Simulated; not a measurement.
# F₂ on a two-dimensional sheet of ZrS₂ of the 1T type: a line through a two-coordinate scan, part 3 of 3

How does the energy of F₂ on a two-dimensional sheet of ZrS₂ of the 1T type (12 atoms of substrate and one adsorbate in a 2 × 2 cell) vary with height of the F2 axis above the plane of S5, at distance F13-F14 = 1.420 Å?

DFT PBE+D3(BJ), scalar-relativistic, plane waves, PAW. Earlier steps stand in the parts before.

### Step 5. Grid point (1.420 Å, 1.44 Å)

The input, input.yaml:

```yaml
crystal:
  lattice:
    - [7.2984879073, 1.0e-10, 0.0]
    - [-3.6492439537, 6.3206759369, 0.0]
    - [0.0, 0.0, 20.917308118]
  atoms:
    - { symbol: Zr, position: [0.0, 0.0, 0.2609635058] }
    - { symbol: Zr, position: [0.0, 0.5, 0.2609635058] }
    - { symbol: Zr, position: [0.5, 0.0, 0.2609635058] }
    - { symbol: Zr, position: [0.5, 0.5, 0.2609635058] }
    - { symbol: S, position: [0.1666666667, 0.3333333333, 0.3306978163] }
    - { symbol: S, position: [0.1666666667, 0.8333333333, 0.3306978163] }
    - { symbol: S, position: [0.6666666667, 0.3333333333, 0.3306978163] }
    - { symbol: S, position: [0.6666666667, 0.8333333333, 0.3306978163] }
    - { symbol: S, position: [0.3333333333, 0.1666666667, 0.1912291953] }
    - { symbol: S, position: [0.3333333333, 0.6666666667, 0.1912291953] }
    - { symbol: S, position: [0.8333333333, 0.1666666667, 0.1912291953] }
    - { symbol: S, position: [0.8333333333, 0.6666666667, 0.1912291953] }
    - { symbol: F, position: [0.7771684542, 0.7228315458, 0.3995403266] }
    - { symbol: F, position: [0.8894982125, 0.6105017875, 0.3995403266] }
basis:
  ecutwfc: 420
kpoints:
  mp_grid: { grid: [6, 6, 1] }
hamiltonian:
  xc: pbe
  pseudopotentials: { kind: paw, paw: { folder: soft_1 } }
  dispersion: d3bj
scf:
  occupations: { method: gaussian, width: 0.05 }
output:
  forces: true
  eigenvalues: true
efield:
  axis: 3
  dipole_correction: true
  ramp_width: 0.04
```

Run with:

```
$ dft run input.yaml --threads 2 --pin off --max-ram 6144MiB --backend cpu --events-out ev --progress --plain --runs-dir out
```

The log of the run (excerpt; [...] marks lines left out):

```text
[...]
SCF converged after 13 iterations
Free energy (F): -25583.005422 eV
[...]
E sigma→0 (E₀):  -25583.005422 eV
Fermi energy:    -1.957834 eV
Dipole field:    D = -0.005688 V/Å  (p = -0.030334 e·Å, saw-weighted, corrected)
Work function:   Φ+ = 5.9934 eV   Φ− = 5.8745 eV
Levels:          The Fermi level and band energies are counted from a zero that moves with the ramp; work functions are not
[...]
  atom   2  Zr     0.05885288    -0.03397872    -0.17146856
  atom   3  Zr    -0.43457354     0.25090115    -0.16551797
  atom   4  Zr     0.17364461    -0.41358309    -0.09853682
  atom   5  S      0.00153045    -0.00088361     0.05164787
  atom   6  S      0.80796377     0.95898309    -1.15626919
  atom   7  S     -0.42652183    -1.17920870    -1.15626919
  atom   8  S     -1.56695630     0.90468264    -1.17523390
[...]
--- Band table (eV; the first three rows and the last of 13) ---
[...]
```

It took 28 s on 2 threads of Intel Xeon Platinum 8559C (Emerald Rapids), shared host; peak memory 1.6 GiB.

Read from this run: gap on the mesh 0.91 eV; ionisation potential 6.45 eV (top face), 6.33 eV (bottom face); electron affinity 5.54 eV (top face), 5.42 eV (bottom face); dipole along +c -0.030 e·Å per cell.

### Step 6. The run at (1.420 Å, 1.76 Å)

input.yaml: that of step 5 with these lines changed.

```diff
@@ -18,4 +18,4 @@
     - { symbol: S, position: [0.8333333333, 0.6666666667, 0.1912291953] }
-    - { symbol: F, position: [0.7771684542, 0.7228315458, 0.3995403266] }
-    - { symbol: F, position: [0.8894982125, 0.6105017875, 0.3995403266] }
+    - { symbol: F, position: [0.7771684542, 0.7228315458, 0.4148386623] }
+    - { symbol: F, position: [0.8894982125, 0.6105017875, 0.4148386623] }
 basis:
```

Run with:

```
$ dft run input.yaml --threads 2 --pin off --max-ram 6144MiB --backend cpu --events-out ev --progress --plain --runs-dir out
```

The log of the run:

```text
[... 42 lines left out ...]
SCF 1 converged in 13 iterations: F = -25583.996630 eV  dr2 = 6.55e-9
SCF converged after 13 iterations
Free energy (F): -25583.996630 eV
Harris-Foulkes:  -25583.996630 eV  (|F-HF|=2.56e-9)
Internal energy: -25583.996630 eV  (E = F + TS)
E sigma→0 (E₀):  -25583.996630 eV
Fermi energy:    -2.044618 eV
Dipole field:    D = -0.007612 V/Å  (p = -0.040590 e·Å, saw-weighted, corrected)
Work function:   Φ+ = 6.1010 eV   Φ− = 5.9417 eV
Levels:          The Fermi level and band energies are counted from a zero that moves with the ramp; work functions are not
--- Per-component energies (eV) ---
  E_band       = -1752.021197
  E_kinetic    = 2499.330698
  E_local      = -52617.701626  (includes V_loc(G=0)·N_el)
  E_nonlocal   = 740.730864
  E_hartree    = 24905.567999
  E_xc         = -1485.257958
  E_vxc        = -1591.300339  (∫ρ·V_xc dr)
  E_paw        = -17128.705678  (= ΣΔE_a)
  E_vpaw       = -593.820146  (= ΣTr[D̂ρ^β])
  E_aug_tail   = 0.001311  (compensation charges beyond the density's cutoff)
  E_efield     = 0.000154  (sawtooth field / dipole correction)
  E_vefield    = -0.393505  (∫n·V_field dr)
  E_ewald      = 17505.138422
  E_disp       = -3.100814  (pairwise vdW)
  E_smearing   = -0.000000  (= −TS)
  E_closure    = 0.000000  (closes the sum)
  Σ components = -25583.996630   (vs F -25583.996630, Δ=0.00e0)
--- Forces (eV/Å), atoms counted from 1 ---
  atom   1  Zr     0.21857544     0.01347748    -0.03877867
  atom   2  Zr     0.02193633    -0.01266495    -0.07763233
  atom   3  Zr    -0.23991831     0.13851690    -0.06092813
  atom   4  Zr     0.09761588    -0.19603062    -0.03877867
  atom   5  S     -0.00084246     0.00048639     0.02971133
  atom   6  S      0.39137910     0.44684269    -0.67892039
  atom   7  S     -0.19128757    -0.56236558    -0.67892039
  atom   8  S     -0.80695301     0.46589454    -0.77607477
  atom   9  S     -0.03344032     0.01930678    -0.02875462
  atom  10  S      0.01364773    -0.00707110     0.00335840
  atom  11  S      0.01294762    -0.00828373     0.00335840
  atom  12  S     -0.05070149     0.02927252     0.03420248
  atom  13  F     -1.60814729     0.92846427     0.57923176
  atom  14  F      2.17517631    -1.25583863     1.72888826
  max |Σ_I F_I| component: 3.73e-5 eV/Å
--- Band table (eV; the first three rows and the last of 13) ---
  k-point 0: bands = ["-51.3550", "-51.3400", "-51.3345", "-51.3038", "-29.6389", "-29.5438", "-29.5308", "-29.5239", "-29.4160", "-29.3625", "-29.3591", "-29.3364", "-29.3261", "-29.3156", "-29.3140", "-29.2539", "-29.2530", "-23.6647", "-15.0097", "-14.2376", "-14.1253", "-14.1176", "-13.8574", "-13.6346", "-13.5889", "-13.5794", "-11.2227", "-8.9988", "-8.7982", "-6.8299", "-6.7946", "-6.6421", "-6.1595", "-6.1224", "-5.5762", "-5.2422", "-5.1865", "-5.1699", "-5.1115", "-5.0853", "-4.9366", "-4.9171", "-4.9151", "-4.8018", "-4.6539", "-4.3896", "-3.7084", "-3.6153", "-3.5643", "-3.4553", "-3.4040", "-3.3125", "-3.2486", "-2.4987", "-2.4976", "-1.5930", "-1.3997", "-1.3608", "-1.2206", "-0.8227", "-0.8207", "0.1028", "0.9301", "0.9402", "0.9465", "1.2542", "1.2612", "1.2686", "2.7143"]
  k-point 1: bands = ["-51.3539", "-51.3408", "-51.3347", "-51.3040", "-29.6386", "-29.5307", "-29.5200", "-29.5095", "-29.4121", "-29.3651", "-29.3596", "-29.3378", "-29.3357", "-29.3259", "-29.3121", "-29.2714", "-29.2577", "-23.6647", "-14.9392", "-14.2271", "-14.1102", "-14.0852", "-13.8658", "-13.6971", "-13.6414", "-13.6187", "-11.2224", "-8.9879", "-8.7999", "-6.6878", "-6.6589", "-6.5102", "-6.1715", "-6.0218", "-5.5734", "-5.4158", "-5.3636", "-5.3108", "-5.1908", "-5.0697", "-4.9099", "-4.8534", "-4.7955", "-4.7211", "-4.5892", "-4.3538", "-3.7793", "-3.7245", "-3.6573", "-3.5734", "-3.5110", "-3.3733", "-3.1065", "-2.9589", "-2.6951", "-1.5392", "-1.2737", "-1.1377", "-1.0618", "-0.7504", "-0.5726", "0.2042", "0.8553", "0.8687", "0.8811", "1.1726", "1.1746", "1.1895", "2.3719"]
  k-point 2: bands = ["-51.3509", "-51.3430", "-51.3350", "-51.3045", "-29.6382", "-29.5025", "-29.4929", "-29.4659", "-29.4019", "-29.3744", "-29.3659", "-29.3583", "-29.3533", "-29.3392", "-29.3179", "-29.3026", "-29.2681", "-23.6647", "-14.7456", "-14.2592", "-14.0688", "-13.9936", "-13.8912", "-13.8309", "-13.7410", "-13.7203", "-11.2219", "-8.9681", "-8.8038", "-6.3560", "-6.3255", "-6.1889", "-6.0907", "-5.8652", "-5.6090", "-5.6048", "-5.5306", "-5.4195", "-5.3490", "-4.9711", "-4.8809", "-4.8576", "-4.8072", "-4.7249", "-4.5183", "-4.4249", "-4.3036", "-4.1082", "-3.8692", "-3.6471", "-3.5563", "-3.4089", "-3.2412", "-3.0536", "-2.8832", "-1.4875", "-1.1625", "-0.8089", "-0.6248", "-0.5820", "-0.0864", "0.4653", "0.5729", "0.5924", "0.6755", "0.9983", "1.0839", "1.0930", "2.0147"]
  k-point 12: bands = ["-51.3503", "-51.3400", "-51.3385", "-51.3046", "-29.6382", "-29.4961", "-29.4653", "-29.4101", "-29.3936", "-29.3874", "-29.3806", "-29.3798", "-29.3626", "-29.3574", "-29.3365", "-29.3048", "-29.2710", "-23.6648", "-14.5177", "-14.4088", "-14.0614", "-13.9004", "-13.8684", "-13.8622", "-13.8352", "-13.8329", "-11.2190", "-8.9521", "-8.7946", "-6.3717", "-6.1642", "-5.9137", "-5.8823", "-5.7793", "-5.7183", "-5.5940", "-5.5561", "-5.3860", "-5.2338", "-4.9213", "-4.8907", "-4.8435", "-4.8172", "-4.8074", "-4.6313", "-4.6022", "-4.5550", "-4.3704", "-4.3319", "-3.5426", "-3.4673", "-3.3837", "-3.3007", "-3.0411", "-2.9031", "-1.4948", "-1.0263", "-0.9884", "-0.2135", "-0.1817", "0.2599", "0.3023", "0.3543", "0.3631", "0.7463", "0.7959", "1.0496", "1.0889", "2.0931"]
```

It took 26 s on 2 threads of Intel Xeon Platinum 8559C (Emerald Rapids), shared host; peak memory 1.6 GiB.

This gives gap on the mesh 0.90 eV; ionisation potential 6.55 eV (top face), 6.39 eV (bottom face); electron affinity 5.65 eV (top face), 5.49 eV (bottom face); dipole along +c -0.041 e·Å per cell.

### Step 7. Grid point (1.420 Å, 2.60 Å)

input.yaml: that of step 6 with these lines changed.

```diff
@@ -18,4 +18,4 @@
     - { symbol: S, position: [0.8333333333, 0.6666666667, 0.1912291953] }
-    - { symbol: F, position: [0.7771684542, 0.7228315458, 0.4148386623] }
-    - { symbol: F, position: [0.8894982125, 0.6105017875, 0.4148386623] }
+    - { symbol: F, position: [0.7771684542, 0.7228315458, 0.4549967933] }
+    - { symbol: F, position: [0.8894982125, 0.6105017875, 0.4549967933] }
 basis:
```

Run with:

```
$ dft run input.yaml --threads 2 --pin off --max-ram 6144MiB --backend cpu --events-out ev --progress --plain --runs-dir out
```

The log of the run (excerpt; [...] marks lines left out):

```text
Warning: RAYON_NUM_THREADS=2 ignored (pool sized by the plan → 2); use --threads N
[...]
[... 5 set-up lines as earlier in the session ...]
[...]
Crystal: 14 atoms, lattice volume = 964.944 Å³
[...]
  atom   1  Zr     0.02713297    -0.00715064     0.00524152
  atom   2  Zr    -0.00772090     0.00445767     0.00544566
  atom   3  Zr    -0.03011727     0.01738822     0.00423593
  atom   4  Zr     0.01975912    -0.01992252     0.00524152
  atom   5  S     -0.00154568     0.00089240     0.00986639
  atom   6  S      0.03178428     0.03320294    -0.08122320
  atom   7  S     -0.01286245    -0.04412746    -0.08122320
  atom   8  S     -0.07218655     0.04167693    -0.10091680
[...]
--- Band table (eV; the first three rows and the last of 13) ---
[...]
```

It took 24 s on 2 threads of Intel Xeon Platinum 8559C (Emerald Rapids), shared host; peak memory 1.6 GiB.

Read from this run: gap on the mesh 0.56 eV (a mesh can miss band crossings, so it may be none); dipole along +c -0.018 e·Å per cell.

### Step 8. Point (1.420 Å, 3.00 Å)

input.yaml: that of step 7 with these lines changed.

```diff
@@ -18,4 +18,4 @@
     - { symbol: S, position: [0.8333333333, 0.6666666667, 0.1912291953] }
-    - { symbol: F, position: [0.7771684542, 0.7228315458, 0.4549967933] }
-    - { symbol: F, position: [0.8894982125, 0.6105017875, 0.4549967933] }
+    - { symbol: F, position: [0.7771684542, 0.7228315458, 0.4741197128] }
+    - { symbol: F, position: [0.8894982125, 0.6105017875, 0.4741197128] }
 basis:
@@ -33,2 +33,6 @@
   eigenvalues: true
+  write_density: true
+  write_potential: true
+  elf: true
+  volumetric_format: npy
 efield:
```

Run with:

```
$ dft run input.yaml --threads 2 --pin off --max-ram 6144MiB --backend cpu --events-out ev --progress --plain --runs-dir out
```

The log of the run (excerpt; [...] marks lines left out):

```text
[...]
WARN: The output density's exchange-correlation potential varies sharply where the density is thin. Do not read a vacuum level from v_tot or v_xc, or from such a field of the output density. On a cell that repeats whose density bears no net charge and no dipole along the vacuum's axis use [...]
SCF converged after 11 iterations
Free energy (F): -25584.881199 eV
[...]
E sigma→0 (E₀):  -25584.881199 eV
Fermi energy:    -2.232438 eV
Dipole field:    D = -0.001721 V/Å  (p = -0.009179 e·Å, saw-weighted, corrected)
[...]
--- Forces (eV/Å), atoms counted from 1 ---
  atom   1  Zr     0.00978846    -0.00517929     0.00547191
  atom   2  Zr    -0.00571499     0.00329955     0.00668867
  atom   3  Zr    -0.01057418     0.00610501     0.00468936
  atom   4  Zr     0.00937963    -0.00588741     0.00547191
  atom   5  S     -0.00098293     0.00056749     0.00640536
  atom   6  S      0.00554352     0.00550627    -0.01740701
  atom   7  S     -0.00199681    -0.00755396    -0.01740701
  atom   8  S     -0.01512166     0.00873049    -0.01821573
[...]
--- Band table (eV; the first three rows and the last of 13) ---
[...]
```

Run time: 31 s. Hardware: 2 threads of Intel Xeon Platinum 8559C (Emerald Rapids), shared host; peak memory 1.6 GiB.

From the log: gap on the mesh 0.47 eV (a mesh can miss band crossings, so it may be none); dipole along +c -0.009 e·Å per cell.

Axes a, b and c in the maps are those of this run's conventional cell (a, b, c = 12.641, 7.298, 20.917 Å).

Density in a lattice plane of the grid's cell (edges 12.64 and 20.92 Å, at 0.250 of the third edge), which holds Zr and S and F.

Values in e/Å³, 12 rows by 8 columns:
```
0.00 0.00 0.00 0.00 0.00 0.00 0.00 0.00
0.00 0.00 0.00 0.00 0.00 0.00 0.00 0.00
0.00 0.00 0.00 0.00 0.00 0.00 0.00 0.00
0.00 0.00 0.00 0.00 0.00 0.00 0.00 0.00
0.00 0.00 0.00 0.00 0.00 0.00 0.00 0.00
0.00 0.00 0.00 0.00 1.55 2.42 0.01 0.00
0.01 0.00 0.00 0.02 0.07 0.08 0.00 0.02
0.41 0.05 0.07 1.15 0.41 0.05 0.07 1.15
0.16 0.28 4.00 0.12 0.16 0.28 4.00 0.12
0.26 0.94 0.04 0.03 0.26 0.94 0.04 0.03
0.00 0.00 0.00 0.00 0.00 0.00 0.00 0.00
0.00 0.00 0.00 0.00 0.00 0.00 0.00 0.00
```
Columns run along the first of these edges and rows up along the second, over one cell in 8 and 12 even steps from the bottom left corner. Atoms in the plane (fractional): Zr at (0.75, 0.26), Zr at (0.25, 0.26), S at (0.92, 0.33), S at (0.42, 0.33), S at (0.08, 0.19), S at (0.58, 0.19), F at (0.53, 0.47), F at (0.64, 0.47).

ELF in the same plane.

Ten even steps from '0' (0.00) to '9' (0.91):
```
00000000000000
00000000000000
00000000000000
00000000000000
00000000000000
00000000000000
00000000000000
00000000000000
00000001010000
00000009493000
00000009492001
30000660000068
80002958000295
70044877004487
37388023738802
80910008091000
79910007991000
14200001420000
00000000000000
00000000000000
```
Columns run along the first of these edges and rows up along the second, over one cell in 14 and 20 even steps from the bottom left corner. Atoms in the plane (fractional): Zr at (0.75, 0.26), Zr at (0.25, 0.26), S at (0.92, 0.33), S at (0.42, 0.33), S at (0.08, 0.19), S at (0.58, 0.19), F at (0.53, 0.47), F at (0.64, 0.47).

Both are smooth fields of the valence electrons: close to the nuclei they are not physical.

Maxima of ELF outside the ion cores: 0.91 beside S, off the lines to its neighbours, 0.8 Å from S; 0.88 beside F, off the lines to its neighbours, 0.6 Å from F.

### Step 9. Grid point (1.420 Å, 3.60 Å)

input.yaml: that of step 8 with these lines changed.

```diff
@@ -18,4 +18,4 @@
     - { symbol: S, position: [0.8333333333, 0.6666666667, 0.1912291953] }
-    - { symbol: F, position: [0.7771684542, 0.7228315458, 0.4741197128] }
-    - { symbol: F, position: [0.8894982125, 0.6105017875, 0.4741197128] }
+    - { symbol: F, position: [0.7771684542, 0.7228315458, 0.5028040921] }
+    - { symbol: F, position: [0.8894982125, 0.6105017875, 0.5028040921] }
 basis:
@@ -33,6 +33,2 @@
   eigenvalues: true
-  write_density: true
-  write_potential: true
-  elf: true
-  volumetric_format: npy
 efield:
```

Run with:

```
$ dft run input.yaml --threads 2 --pin off --max-ram 6144MiB --backend cpu --events-out ev --progress --plain --runs-dir out
```

The log of the run (excerpt; [...] marks lines left out):

```text
[...]
SCF converged after 11 iterations
Free energy (F): -25584.865610 eV
[...]
E sigma→0 (E₀):  -25584.865610 eV
Fermi energy:    -2.244812 eV
Dipole field:    D = -0.000664 V/Å  (p = -0.003540 e·Å, saw-weighted, corrected)
Work function:   Φ+ = 6.2082 eV   Φ− = 6.1942 eV
Levels:          The Fermi level and band energies are counted from a zero that moves with the ramp; work functions are not
[...]
  atom   2  Zr    -0.00269257     0.00155455     0.00427854
  atom   3  Zr    -0.00260847     0.00150600     0.00291271
  atom   4  Zr     0.00328527    -0.00099441     0.00343750
  atom   5  S     -0.00041429     0.00023919     0.00308965
  atom   6  S     -0.00189234    -0.00171699     0.00419285
  atom   7  S      0.00054078     0.00249731     0.00419285
  atom   8  S      0.00148020    -0.00085459     0.00829528
[...]
--- Band table (eV; the first three rows and the last of 13) ---
[...]
```

Wall time 26 s (2 threads of Intel Xeon Platinum 8559C (Emerald Rapids), shared host); peak memory 1.6 GiB.

Read from this run: gap on the mesh 0.43 eV (a mesh can miss band crossings, so it may be none).

### Step 10. The line in numbers

This closing draws on all 3 parts.

| height of the F2 axis above the plane of S5 (Å) | step | energy (eV) | slope (eV per Å) | band gap on the k-mesh (eV) | dipole moment (e·Å) |
| --- | --- | --- | --- | --- | --- |
| 0.80 | 3 | 5.60 | −7.7 | 0.44 | 0.093 |
| 1.12 | 4 | 3.43 | −5.8 | 0.76 | 0.015 |
| 1.44 | 5 | 1.88 | −3.9 | 0.91 | −0.030 |
| 1.76 | 6 | 0.88 | −2.3 | 0.90 | −0.041 |
| 2.08 | – | 0.35 | −1.1 | 0.77 | −0.034 |
| 2.60 | 7 | 0.040 | −0.2 | 0.56 | −0.018 |
| 3.00 | 8 | 0.00 | 0.0 | 0.47 | −0.009 |
| 3.60 | 9 | 0.016 | 0.0 | 0.43 | −0.004 |

Energies count from the lowest point of the line. Rows without a step come from runs not printed here or follow by symmetry. Slopes come from the forces (and the stress, where the cell changes), not from differences of energies.

**Reading.** Of the points computed the energy is lowest at 3.00 Å. The highest point computed, at 0.80 Å, lies 5.60 eV above the lowest. This is one cut through a surface in two coordinates; the map's lowest point lies off it. The gap on the mesh closes on part of the grid. The runs have no spin polarisation; an open-shell atom or a torn bond's fragment regains its moment more than about 2.3 Å from its partners, so points where that holds lie too high, by up to some tenths of an eV; an intact closed-shell molecule is not affected.

These are semilocal Kohn-Sham gaps, which aren't the measured quantity. Such gaps usually fall short of the measured ones.
